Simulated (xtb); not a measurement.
# C2H10B2Si (SMILES BCBC[SiH3]): GFN1-xTB

Aim: the vertical ionisation energy of C2H10B2Si at GFN1-xTB, from 2 runs. 

Program for the calculation: xtb 6.7.1.

11 further runs of the same task are left out: 11 set aside as unsound or not needed.

## Step 1: Starting point

C2H10B2Si has 15 atoms, charge 0, and is taken as a singlet. SMILES: `BCBC[SiH3]`. Geometry: relaxed at GFN2-xTB. This is one conformer, not always the lowest.

Bond lengths: B1–C2 1.562 Å, C2–B3 1.584 Å, B3–C4 1.552 Å, C4–Si5 1.914 Å, B1–H6 1.171 Å, B1–H7 1.171 Å, C2–H8 1.089 Å, C2–H9 1.090 Å, B3–H10 1.174 Å, C4–H11 1.090 Å, C4–H12 1.091 Å, Si5–H13 1.468 Å, Si5–H14 1.464 Å, Si5–H15 1.466 Å. Some angles: B1–C2–B3 106.5°, C2–B3–C4 120.9°, B3–C4–Si5 108.4°, B1–C2–H8 111.5°, B1–C2–H9 110.5°, B3–C2–H8 110.5°, B3–C2–H9 108.7°, C2–B1–H6 120.3°, C2–B1–H7 120.6°, C2–B3–H10 119.5°.

## Step 2: Energy and gradient at GFN1-xTB

Contents of .CHRG:

```
0
```

Contents of .UHF:

```
0
```

Contents of struc.xyz:

```xyz
15

B     -0.556060    -1.853530     0.732950
C      0.810710    -1.601460     0.020380
B      1.108750    -0.050890     0.151680
C      0.516310     0.964080    -0.862520
Si    -1.017740     1.785840    -0.066580
H     -0.605570    -1.942950     1.899410
H     -1.544310    -1.943810     0.111270
H      0.775590    -1.896430    -1.027790
H      1.608020    -2.153590     0.517550
H      1.747080     0.341410     1.055650
H      0.198370     0.518360    -1.805330
H      1.202610     1.777760    -1.100680
H     -1.684360     2.580820    -1.105220
H     -1.955240     0.793470     0.461120
H     -0.604150     2.680930     1.018110
```

On the command line:

```sh
$ xtb struc.xyz --gfn 1 --grad > out.txt 2> xtb.err
```

Log:

```text
* xtb version 6.7.1
[...]
          :  # basis functions                  46          :
[...]
          :  # electrons                        28          :
[...]
          :  Hamiltonian                  GFN1-xTB          :
[...]
          :  net charge                          0          :
          :  unpaired electrons                  0          :
[...]
   *** convergence criteria satisfied after 9 iterations ***
[...]
         ::                     SUMMARY                     ::
         :::::::::::::::::::::::::::::::::::::::::::::::::::::
         :: total energy             -14.246512566538 Eh    ::
         :: gradient norm              0.023669938021 Eh/a0 ::
         :: HOMO-LUMO gap              4.039952516718 eV    ::
         ::.................................................::
         :: SCC energy               -14.432283096141 Eh    ::
         :: -> electrostatic           0.007316563208 Eh    ::
         :: repulsion energy           0.191258179265 Eh    ::
         :: dispersion energy         -0.005487649662 Eh    ::
         :: halogen bond corr.         0.000000000000 Eh    ::
         :: add. restraining           0.000000000000 Eh    ::
         :: total charge               0.000000000000 e     ::
         :::::::::::::::::::::::::::::::::::::::::::::::::::::
[...]
        14        2.0000           -0.4363358             -11.8733 (HOMO)
        15                         -0.2878703              -7.8333 (LUMO)
[...]
     #   Z sym  total        # sym  WBO       # sym  WBO       # sym  WBO
 ---------------------------------------------------------------------------
     1   5 B    3.163 --     2 C    1.053     6 H    0.971     7 H    0.964
                             3 B    0.113
     2   6 C    3.979 --     1 B    1.053     3 B    0.972     8 H    0.961
                             9 H    0.951
     3   5 B    3.286 --     4 C    1.066     2 C    0.972    10 H    0.950
                             5 Si   0.128     1 B    0.113
     4   6 C    3.961 --     3 B    1.066     5 Si   0.995    11 H    0.916
                            12 H    0.902
     5  14 Si   4.084 --     4 C    0.995    15 H    0.935    14 H    0.933
                            13 H    0.931     3 B    0.128
     6   1 H    0.997 --     1 B    0.971
     7   1 H    0.999 --     1 B    0.964
     8   1 H    1.008 --     2 C    0.961
[...]
          | TOTAL ENERGY              -14.246512566538 Eh   |
          | GRADIENT NORM               0.023669938021 Eh/α |
          | HOMO-LUMO GAP               4.039952516718 eV   |
           -------------------------------------------------
[...]
```

Standard error:

```text
normal termination of xtb
```

Wall time 0.055 s (1 thread of Intel Xeon Platinum 8488C (Sapphire Rapids), shared host).

## Step 3: The doublet cation at the same level

Contents of .CHRG:

```
1
```

Contents of .UHF:

```
1
```

Contents of input.xyz:

```xyz
15

B     -0.556060    -1.853530     0.732950
C      0.810710    -1.601460     0.020380
B      1.108750    -0.050890     0.151680
C      0.516310     0.964080    -0.862520
Si    -1.017740     1.785840    -0.066580
H     -0.605570    -1.942950     1.899410
H     -1.544310    -1.943810     0.111270
H      0.775590    -1.896430    -1.027790
H      1.608020    -2.153590     0.517550
H      1.747080     0.341410     1.055650
H      0.198370     0.518360    -1.805330
H      1.202610     1.777760    -1.100680
H     -1.684360     2.580820    -1.105220
H     -1.955240     0.793470     0.461120
H     -0.604150     2.680930     1.018110
```

On the command line:

```sh
$ xtb --grad --gfn 1 -- input.xyz > input.out 2> xtb.err
```

Log:

```text
* xtb version 6.7.1
[...]
          :  # basis functions                  46          :
[...]
          :  # electrons                        27          :
[...]
          :  Hamiltonian                  GFN1-xTB          :
[...]
          :  net charge                          1          :
          :  unpaired electrons                  1          :
[...]
   *** convergence criteria satisfied after 17 iterations ***
[...]
         ::                     SUMMARY                     ::
         :::::::::::::::::::::::::::::::::::::::::::::::::::::
         :: total energy             -13.714417880582 Eh    ::
         :: gradient norm              0.032682357780 Eh/a0 ::
         :: HOMO-LUMO gap              3.975443544782 eV    ::
         ::.................................................::
         :: SCC energy               -13.900188410185 Eh    ::
         :: -> electrostatic           0.094514454471 Eh    ::
         :: repulsion energy           0.191258179265 Eh    ::
         :: dispersion energy         -0.005487649662 Eh    ::
         :: halogen bond corr.         0.000000000000 Eh    ::
         :: add. restraining           0.000000000000 Eh    ::
         :: total charge               1.000000000445 e     ::
         :::::::::::::::::::::::::::::::::::::::::::::::::::::
[...]
        14        1.3386           -0.6269603             -17.0605 (HOMO)
        15                         -0.4808655             -13.0850 (LUMO)
[...]
     #   Z sym  total        # sym  WBO       # sym  WBO       # sym  WBO
 ---------------------------------------------------------------------------
     1   5 B    2.991 --     2 C    0.990     6 H    0.895     7 H    0.883
                             3 B    0.119
     2   6 C    3.852 --     1 B    0.990     3 B    0.950     9 H    0.916
                             8 H    0.912
     3   5 B    3.164 --     4 C    1.004     2 C    0.950    10 H    0.897
                             1 B    0.119     5 Si   0.116
     4   6 C    3.740 --     3 B    1.004    11 H    0.907    12 H    0.899
                             5 Si   0.796
     5  14 Si   3.751 --    15 H    0.919    14 H    0.892    13 H    0.847
                             4 C    0.796     3 B    0.116
     6   1 H    0.947 --     1 B    0.895
     7   1 H    0.925 --     1 B    0.883
     8   1 H    0.968 --     2 C    0.912
[...]
          | TOTAL ENERGY              -13.714417880582 Eh   |
          | GRADIENT NORM               0.032682357780 Eh/α |
          | HOMO-LUMO GAP               3.975443544782 eV   |
           -------------------------------------------------
[...]
```

Standard error:

```text
normal termination of xtb
```

It took 0.067 s on 1 thread of Intel Xeon Platinum 8488C (Sapphire Rapids), shared host.

## Step 4: Outcome

At GFN1-xTB:

| quantity | value |
| --- | --- |
| singlet C2H10B2Si: total energy | -14.24651 Eh |
| singlet C2H10B2Si: dipole moment | 1.42 D |
| singlet C2H10B2Si: HOMO energy | -11.87 eV |
| singlet C2H10B2Si: LUMO energy | -7.83 eV |
| singlet C2H10B2Si: HOMO–LUMO gap | 4.04 eV |
| singlet C2H10B2Si: dispersion energy | -14.41 kJ/mol |
| singlet C2H10B2Si: largest force on an atom | 0.479 eV/Å |
| doublet cation: total energy | -13.71442 Eh |
| doublet cation: HOMO energy (partly filled) | -17.06 eV |
| doublet cation: LUMO energy | -13.09 eV |
| doublet cation: dispersion energy | -14.41 kJ/mol |
| doublet cation: largest force on an atom | 1.107 eV/Å |
| vertical ionisation energy (to the doublet cation) | 14.479 eV |

What this shows: The vertical ionisation energy comes to 14.48 eV (334 kcal/mol). The largest force (singlet C2H10B2Si) is 0.48 eV/Å: the shape isn't a stationary point for this species at this level. No empirical shift is applied, and without it xTB methods put this difference several eV too high. Mulliken charges (doublet cation) run from -0.18 on C2 to +0.42 on Si5.
